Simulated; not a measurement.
# Fm⁴⁺ in [Rn] 5f9 6d1: an all-electron calculation

Wanted: eigenvalues, radial structure and energy terms of the fermium ion Fm4+.

Program: a radial shooting solver on a logarithmic mesh, Libxc functionals. Level of theory: Dirac Kohn-Sham, OLYP, spin-unpolarised, spherical densities, finite nucleus; open shells fill j = l - 1/2 first. These are calculated values, not measurements, unless marked.

### 1 Starting point

| Quantity | Value |
| --- | --- |
| element | fermium (Z = 100) |
| charge | +4 |
| electrons | 96 |
| configuration | [Rn] 5f9 6d1 |
| nuclear rms radius | 5.8852 fm |

In the logs a row gives level, spin channel, occupation and eigenvalue; Etot, Ekin, Encl (electron-nucleus), Eh (Hartree) and Exc are energies, all in hartree; err is the last residual, it the number of iterations.

### 2 Self-consistent calculation

Settings of this run:

```text
Z 100
configuration [Rn] 5f9 6d1 7s0 7p0
relativity Dirac
functional optx,lyp
spin unpolarised
j_filling energy
nucleus finite rms 5.8852 fm
c 137.035999084
```

Started as:

```bash
$ python run_ks.py task.json out
```

The same process makes all the runs of this session.

Standard output:

```text
1s1/2   1   2.0000       -5224.93964162
2s1/2   1   2.0000       -1010.21081876
2p1/2   1   2.0000        -978.61831760
2p3/2   1   4.0000        -763.84674588
3s1/2   1   2.0000        -263.17565822
3p1/2   1   2.0000        -248.37734374
3p3/2   1   4.0000        -197.80761591
3d3/2   1   4.0000        -174.49354542
3d5/2   1   6.0000        -164.76586341
4s1/2   1   2.0000         -71.64381247
4p1/2   1   2.0000         -64.73178069
4p3/2   1   4.0000         -50.98813965
4d3/2   1   4.0000         -40.06416979
4d5/2   1   6.0000         -37.62091116
4f5/2   1   6.0000         -23.21449102
4f7/2   1   8.0000         -22.53479463
5s1/2   1   2.0000         -17.99026155
5p1/2   1   2.0000         -15.12205741
5p3/2   1   4.0000         -11.54115688
5d3/2   1   4.0000          -7.32634695
5d5/2   1   6.0000          -6.79063984
5f5/2   1   6.0000          -2.11501528
5f7/2   1   3.0000          -2.03001365
6s1/2   1   2.0000          -3.99533335
6p1/2   1   2.0000          -3.08886615
6p3/2   1   4.0000          -2.44060266
6d3/2   1   1.0000          -1.38727045
6d5/2   1   0.0000          -1.32815003
7s1/2   1   0.0000          -1.29694210
7p1/2   1   0.0000          -1.07106796
7p3/2   1   0.0000          -0.95590992
Etot -34888.19251230217
Ekin 44898.89472833286
Encl -91895.15004866009
Eh 12677.873960059287
Exc -569.8111520342378
err 5.428875931380225e-09
it 15
```

Residual by iteration: 3.4e+01, 1.7e+01, 1.9e+00, 1.2e+00, 3.1e-01, 6.4e-02, 7.0e-03, 4.0e-03, 2.6e-04, 1.1e-04, 9.9e-06, 2.7e-06, 8.0e-08, 5.4e-09, 5.4e-09.

### 3 Orbitals and density

Radial moments (bohr):

```
level  occupation  energy (eV)      <r>  outermost maximum (interpolated)  90 % within  nodes
1s1/2           2      -142178  0.01201                           0.00692       0.0225      0
2s1/2           2       -27489  0.04948                            0.0425       0.0789      1
2p1/2           2       -26630  0.03951                            0.0295       0.0677      0
2p3/2           4       -20785  0.05089                            0.0396       0.0828      0
3s1/2           2      -7161.4   0.1294                             0.121        0.192      2
3p1/2           2      -6758.7   0.1208                             0.111        0.184      1
3p3/2           4      -5382.6   0.1412                             0.131        0.212      1
3d3/2           4      -4748.2   0.1211                            0.0998        0.188      0
3d5/2           6      -4483.5   0.1269                             0.105        0.196      0
4s1/2           2      -1949.5   0.2791                             0.268        0.400      3
4p1/2           2      -1761.4   0.2759                             0.263        0.400      2
4p3/2           4      -1387.5   0.3146                             0.300        0.454      2
4d3/2           4      -1090.2   0.3082                             0.286        0.456      1
4d5/2           6      -1023.7   0.3193                             0.297        0.471      1
4f5/2           6      -631.70   0.3018                             0.247        0.463      0
4f7/2           8      -613.20   0.3071                             0.252        0.471      0
5s1/2           2      -489.54   0.5666                             0.544        0.798      4
5p1/2           2      -411.49   0.5829                             0.554        0.828      3
5p3/2           4      -314.05   0.6634                             0.628        0.942      3
5d3/2           4      -199.36   0.7224                             0.664         1.05      2
5d5/2           6      -184.78   0.7492                             0.687         1.09      2
6s1/2           2      -108.72    1.213                              1.12         1.71      5
6p1/2           2      -84.052    1.323                              1.21         1.89      4
6p3/2           4      -66.412    1.538                              1.40         2.19      4
5f5/2           6      -57.552   0.9878                             0.800         1.53      1
5f7/2           3      -55.239    1.011                             0.816         1.57      1
6d3/2           1      -37.750    2.016                              1.73         2.97      3
6d5/2           0      -36.141    2.103                              1.80         3.09      3
7s1/2           0      -35.292    2.739                              2.55         3.84      6
7p1/2           0      -29.145    3.088                              2.91         4.31      5
7p3/2           0      -26.012    3.428                              3.28         4.75      5
```

The radial density on a logarithmic grid:

```
r (bohr)  4πr²ρ (e/bohr)
0.000683           22.89
 0.00109           40.34
 0.00173           67.37
 0.00273           103.3
 0.00434           141.6
 0.00690           163.2
  0.0110           153.3
  0.0175           142.5
  0.0278           179.7
  0.0441           190.5
  0.0702           162.9
   0.112           193.9
   0.178           127.6
   0.282           140.6
   0.449           57.75
   0.714           44.43
    1.14           19.51
    1.81           5.793
    2.87          0.4540
```

Radial Coulomb (F) and exchange (G) integrals, eV:

```
integral        shells   value
      F0  6d3/2, 6d3/2  12.167
      F2  6d3/2, 6d3/2   6.573
      F4  6d3/2, 6d3/2   4.435
      F0  6d3/2, 5f7/2  14.832
      F2  6d3/2, 5f7/2   5.071
      F4  6d3/2, 5f7/2   2.717
      G1  6d3/2, 5f7/2   2.534
      G3  6d3/2, 5f7/2   2.035
      G5  6d3/2, 5f7/2   1.576
      F0  6d3/2, 5f5/2  14.884
```

X-ray form factor f at sin θ/λ (1/Å): 0.05: 95.16, 0.15: 89.20, 0.25: 80.30, 0.4: 67.39, 0.6: 54.77, 1: 39.30, 1.5: 27.97.

### 4 What came out

```
                        quantity                   value
                    total energy     -34888.1925 hartree
exchange-correlation share of it                  1.63 %
                            −T/E                  1.2869
          highest occupied level       6d3/2, -37.750 eV
    most extended occupied level  6d3/2, <r> = 2.02 bohr
 radius at density 0.001 e/bohr³               3.37 bohr
    maxima of the radial density                       4
```

The radial density shows 4 maxima for 6 occupied principal shells; where shells overlap, one shows as a shoulder or not at all. −T/E is 1.287: with relativity the kinetic term as defined here no longer equals −E. This is not the tabulated ground configuration, so its levels and sizes aren't those of the ground state, and no measured value stands beside it.

Timing: the run behind this needed 0.2 s (wall time) on one thread (processor not recorded).
